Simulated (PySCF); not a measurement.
# Pb³⁺: basis, grid and Hamiltonian

The method stays; parts of the set-up, such as the basis or the Hamiltonian, are changed.

Program: PySCF 2.14.0. Level of theory: each script names its method and basis. These are calculated values, not measurements.

4 further runs of the same task are left out: 3 for a known fault of the program, 1 that didn't finish.

### Step 1. The atom

Pb³⁺: 1 atom, charge 3, spin multiplicity 2.

### Step 2. Base script

input.py

```python
from pyscf import gto, scf

mol = gto.M(
    atom='Pb 0 0 0',
    basis='def2-tzvpp',
    ecp={'Pb': 'def2-tzvpp'},
    charge=3,
    spin=1,
    verbose=4,
)
mf = scf.ROHF(mol)
mf.kernel()
mf.dip_moment()
print('orbital energies (hartree):', mf.mo_energy[..., max(0, mol.nelec[1]-3):mol.nelec[0]+3].round(4))
```

Started as:

```sh
python input.py
```

The log of this run is left out.

In short: E(SCF) = -190.014454 Eh, 6 cycles.

### Step 3. Def2-svp

Run 1 changes basis set: def2-tzvpp → def2-svp.

input.py, as its differences from that of step 2:

```diff
@@ -4,4 +4,4 @@
     atom='Pb 0 0 0',
-    basis='def2-tzvpp',
-    ecp={'Pb': 'def2-tzvpp'},
+    basis='def2-svp',
+    ecp={'Pb': 'def2-svp'},
     charge=3,
```

Started as:

```sh
python input.py
```

Standard output, cut to the lines that bear on the results:

```text
[lines on the frontier levels of each cycle are left out]
PySCF version 2.14.0

[INPUT] verbose = 4
[INPUT] num. atoms = 1
[INPUT] num. electrons = 19
[INPUT] charge = 3
[INPUT] spin (= nelec alpha-beta = 2S) = 1
[INPUT] symmetry False subgroup None
[INPUT] Mole.unit = angstrom
[INPUT] Symbol           X                Y                Z      unit          X                Y                Z       unit  Magmom
[INPUT]  1 Pb     0.000000000000   0.000000000000   0.000000000000 AA    0.000000000000   0.000000000000   0.000000000000 Bohr   0.0

nuclear repulsion = 0
number of shells = 10
number of NR pGTOs = 61
number of NR cGTOs = 26
basis = def2-svp
ecp = {'Pb': 'def2-svp'}

******** <class 'pyscf.scf.rohf.ROHF'> ********
method = ROHF
initial guess = minao
damping factor = 0
level_shift factor = 0
DIIS = <class 'pyscf.scf.diis.CDIIS'>
diis_start_cycle = 1
diis_space = 8
diis_damp = 0
SCF conv_tol = 1e-09
SCF conv_tol_grad = None
SCF max_cycles = 50
direct_scf = True
direct_scf_tol = 1e-13
num. doubly occ = 9  num. singly occ = 1
Set gradient conv threshold to 3.16228e-05
init E= -167.491514003573
cycle= 1 E= -189.948297342812  delta_E= -22.5  |g|= 0.773  |ddm|= 9.17
cycle= 2 E= -190.012523687732  delta_E= -0.0642  |g|= 0.0896  |ddm|= 0.409
cycle= 3 E= -190.013010932432  delta_E= -0.000487  |g|= 0.0055  |ddm|= 0.125
cycle= 4 E= -190.013017116489  delta_E= -6.18e-06  |g|= 0.000453  |ddm|= 0.00368
cycle= 5 E= -190.013017160786  delta_E= -4.43e-08  |g|= 1.13e-05  |ddm|= 0.00129
cycle= 6 E= -190.013017160814  delta_E= -2.85e-11  |g|= 7.8e-07  |ddm|= 7.45e-06
Extra cycle  E= -190.013017160815  delta_E= -5.68e-14  |g|= 9.36e-08  |ddm|= 8.65e-07
converged SCF energy = -190.013017160815

WARN: System has nonzero charge 3; the dipole moment is origin-dependent.
Location of origin: [0. 0. 0.]

Dipole moment(X, Y, Z, Debye): -0.00000, -0.00000, -0.00000
orbital energies (hartree): [-2.1134 -2.1134 -2.1134 -1.2897 -0.7698 -0.7698 -0.7698]
```

It took 0.68 s on 1 thread, shared host.

This run: E(SCF) = -190.013017 Eh, 6 cycles.

### Step 4. Cartesian functions on

Run 2 changes Cartesian functions: off → on.

input.py, as its differences from that of step 2:

```diff
@@ -8,2 +8,3 @@
     spin=1,
+    cart=True,
     verbose=4,
```

Started as:

```sh
python input.py
```

Standard output, cut to the lines that bear on the results:

```text
[lines on the frontier levels of each cycle are left out]
[... 9 set-up lines left out, the same as in an earlier log ...]
[INPUT] Cartesian GTO integrals (6d 10f)
[... 4 set-up lines left out, the same as in an earlier log ...]
number of shells = 16
number of NR pGTOs = 105
number of NR cGTOs = 59
basis = def2-tzvpp
ecp = {'Pb': 'def2-tzvpp'}
[... 17 set-up lines left out, the same as in an earlier log ...]
init E= -154.827760467242
cycle= 1 E= -189.935647540481  delta_E= -35.1  |g|= 1.52  |ddm|= 90.9
cycle= 2 E= -190.010573356728  delta_E= -0.0749  |g|= 0.197  |ddm|= 0.971
cycle= 3 E= -190.014267561873  delta_E= -0.00369  |g|= 0.0473  |ddm|= 0.298
cycle= 4 E= -190.014543983671  delta_E= -0.000276  |g|= 0.00126  |ddm|= 0.0369
cycle= 5 E= -190.014544314016  delta_E= -3.3e-07  |g|= 3.85e-05  |ddm|= 0.00543
cycle= 6 E= -190.01454431455  delta_E= -5.34e-10  |g|= 1.95e-06  |ddm|= 0.000211
Extra cycle  E= -190.014544314552  delta_E= -1.59e-12  |g|= 3e-07  |ddm|= 5.38e-06
converged SCF energy = -190.014544314552

WARN: System has nonzero charge 3; the dipole moment is origin-dependent.
Location of origin: [0. 0. 0.]

Dipole moment(X, Y, Z, Debye): -0.00000, -0.00000, -0.00000
orbital energies (hartree): [-2.1085 -2.1085 -2.1085 -1.2881 -0.7703 -0.7703 -0.7703]
```

Run time: 0.9 s. Hardware: 1 thread, shared host.

Result: E(SCF) = -190.014544 Eh (-0.0025 eV from the base), 6 cycles.

### Step 5. Def2-svpd

Run 3 changes basis set: def2-tzvpp → def2-svpd.

input.py, as its differences from that of step 2:

```diff
@@ -4,4 +4,4 @@
     atom='Pb 0 0 0',
-    basis='def2-tzvpp',
-    ecp={'Pb': 'def2-tzvpp'},
+    basis='def2-svpd',
+    ecp={'Pb': 'def2-svpd'},
     charge=3,
```

Started as:

```sh
python input.py
```

Standard output, cut to the lines that bear on the results:

```text
[lines on the frontier levels of each cycle are left out]
[... 13 set-up lines left out, the same as in an earlier log ...]
number of shells = 12
number of NR pGTOs = 67
number of NR cGTOs = 32
basis = def2-svpd
ecp = {'Pb': 'def2-svpd'}
[... 17 set-up lines left out, the same as in an earlier log ...]
init E= -167.429458408157
cycle= 1 E= -189.939586933357  delta_E= -22.5  |g|= 0.804  |ddm|= 9.26
cycle= 2 E= -190.012351151418  delta_E= -0.0728  |g|= 0.102  |ddm|= 0.722
cycle= 3 E= -190.013027775643  delta_E= -0.000677  |g|= 0.00709  |ddm|= 0.195
cycle= 4 E= -190.013037500786  delta_E= -9.73e-06  |g|= 0.000493  |ddm|= 0.00499
cycle= 5 E= -190.013037571637  delta_E= -7.09e-08  |g|= 1.39e-05  |ddm|= 0.00224
cycle= 6 E= -190.013037571691  delta_E= -5.41e-11  |g|= 9.1e-07  |ddm|= 2.95e-05
Extra cycle  E= -190.013037571691  delta_E= -8.53e-14  |g|= 1.03e-07  |ddm|= 2.24e-06
converged SCF energy = -190.013037571691

WARN: System has nonzero charge 3; the dipole moment is origin-dependent.
Location of origin: [0. 0. 0.]

Dipole moment(X, Y, Z, Debye): -0.00000,  0.00000, -0.00000
orbital energies (hartree): [-2.1131 -2.1131 -2.1131 -1.2895 -0.7697 -0.7697 -0.7697]
```

It took 0.72 s on 1 thread, shared host.

This run: E(SCF) = -190.013038 Eh, 6 cycles.

### Step 6. Crenbl

Run 4 changes basis set: def2-tzvpp → crenbl. The core potential changes with it: totals don't compare.

input.py, as its differences from that of step 2:

```diff
@@ -4,4 +4,4 @@
     atom='Pb 0 0 0',
-    basis='def2-tzvpp',
-    ecp={'Pb': 'def2-tzvpp'},
+    basis='crenbl',
+    ecp={'Pb': 'crenbl'},
     charge=3,
```

Started as:

```sh
python input.py
```

Standard output, cut to the lines that bear on the results:

```text
[lines on the frontier levels of each cycle are left out]
[... 4 set-up lines left out, the same as in an earlier log ...]
[INPUT] num. electrons = 11
[... 9 set-up lines left out, the same as in an earlier log ...]
number of NR pGTOs = 32
[... 1 set-up line left out, the same as in an earlier log ...]
basis = crenbl
ecp = {'Pb': 'crenbl'}
[... 15 set-up lines left out, the same as in an earlier log ...]
num. doubly occ = 5  num. singly occ = 1
[... 1 set-up line left out, the same as in an earlier log ...]
init E= -55.8828766852391
cycle= 1 E= -57.8560015391029  delta_E= -1.97  |g|= 0.713  |ddm|= 4.08
cycle= 2 E= -57.9212768054243  delta_E= -0.0653  |g|= 0.161  |ddm|= 0.363
cycle= 3 E= -57.9250808143546  delta_E= -0.0038  |g|= 0.00721  |ddm|= 0.278
cycle= 4 E= -57.9250962356836  delta_E= -1.54e-05  |g|= 0.000364  |ddm|= 0.0356
cycle= 5 E= -57.9250962633943  delta_E= -2.77e-08  |g|= 7.71e-06  |ddm|= 0.00138
cycle= 6 E= -57.925096263409  delta_E= -1.46e-11  |g|= 2.76e-07  |ddm|= 4.3e-06
Extra cycle  E= -57.925096263409  delta_E= -2.84e-14  |g|= 3.21e-08  |ddm|= 5.85e-07
converged SCF energy = -57.925096263409

WARN: System has nonzero charge 3; the dipole moment is origin-dependent.
Location of origin: [0. 0. 0.]

Dipole moment(X, Y, Z, Debye): -0.00000, -0.00000,  0.00000
orbital energies (hartree): [-2.0922 -2.0922 -2.0922 -1.2881 -0.7703 -0.7703 -0.7703]
```

Run time: 0.67 s. Hardware: 1 thread, shared host.

This run: E(SCF) = -57.925096 Eh, 6 cycles.

### Step 7. Side by side

```
                   run  E(SCF) (hartree)  from base (eV)  cycles  functions
                  base       -190.014454               0       6         50
              def2-svp       -190.013017         +0.0391       6         26
Cartesian functions on       -190.014544         -0.0025       6         59
             def2-svpd       -190.013038         +0.0385       6         32
                crenbl        -57.925096  not comparable       6         32
```

Wall time on 1 thread, shared host, start-up included: base 0.84 s; def2-svp 0.68 s; Cartesian functions on 0.9 s; def2-svpd 0.72 s; crenbl 0.67 s.

**Reading.** Of the runs whose energies can be compared, “def2-svp” moves the SCF energy most (+0.039 eV). def2-svp (26 functions) gives an energy 0.04 eV higher than def2-tzvpp (50). def2-svpd (32 functions) gives an energy 0.04 eV higher than def2-tzvpp (50).
